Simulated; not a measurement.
# C4H3F3: the cost of one run

Method: the settings change from run to run; program: unnamed code, Gaussian basis.

**1. The molecule**

The geometry comes from an earlier relaxation with PBE0-D4 in a triple-zeta def2 set; it is a stationary point, not always the lowest conformer.

SMILES `FC1=CCC1(F)F`, 10 atoms, charge 0, spin multiplicity 1.

Atoms are counted from 1 here; the program's logs count them from 0.

Bond lengths: F1–C2 1.313 Å, C2–C3 1.327 Å, C2–C5 1.499 Å, C3–C4 1.521 Å, C3–H8 1.080 Å, C4–C5 1.546 Å, C4–H9 1.091 Å, C4–H10 1.091 Å, C5–F6 1.350 Å, C5–F7 1.350 Å. Angles: F1–C2–C3 134.8°, F1–C2–C5 130.2°, C3–C2–C5 95.0°, C2–C3–C4 93.3°, C2–C3–H8 134.4°, C4–C3–H8 132.3°, C3–C4–C5 85.8°, C3–C4–H9 115.9°, C3–C4–H10 115.9°, C5–C4–H9 113.4°, C5–C4–H10 113.4°, H9–C4–H10 110.6°, C2–C5–C4 85.9°, C2–C5–F6 116.3°, C2–C5–F7 116.4°, C4–C5–F6 115.5°, C4–C5–F7 115.5°, F6–C5–F7 106.6°.

**2. B2PLYP/def2-TZVPD**

Options: atoms shaken by 0.03 Å, high accuracy.

in.yaml

```yaml
crystal:
  periodic: [false, false, false]
  atoms:
    - {symbol: F, position_ang: [-1.877384, -1.411829, 0.033658]}
    - {symbol: C, position_ang: [-0.749041, -0.776274, 0.077917]}
    - {symbol: C, position_ang: [0.405040, -0.980922, 0.510767]}
    - {symbol: C, position_ang: [0.928349, 0.361419, 0.065988]}
    - {symbol: C, position_ang: [-0.505063, 0.594034, -0.337963]}
    - {symbol: F, position_ang: [-1.221681, 1.635053, 0.257743]}
    - {symbol: F, position_ang: [-0.652607, 0.840555, -1.695804]}
    - {symbol: H, position_ang: [1.025865, -1.854817, 0.933793]}
    - {symbol: H, position_ang: [1.223516, 1.058919, 0.914720]}
    - {symbol: H, position_ang: [1.676833, 0.424605, -0.780198]}
basis:
  gaussian: {orbitals: def2-TZVPD}
hamiltonian: {xc: {name: B2PLYP}}
accuracy: high
```

Run with:

```bash
dft run in.yaml --threads 4 --pin off --events-out ev --progress --plain --max-ram 10444MiB
```

**Question.** How long does this run take on 4 threads of Arm Neoverse V1, shared host, and how much memory does it need?

About 35 s, with a peak of 2.8 GiB.
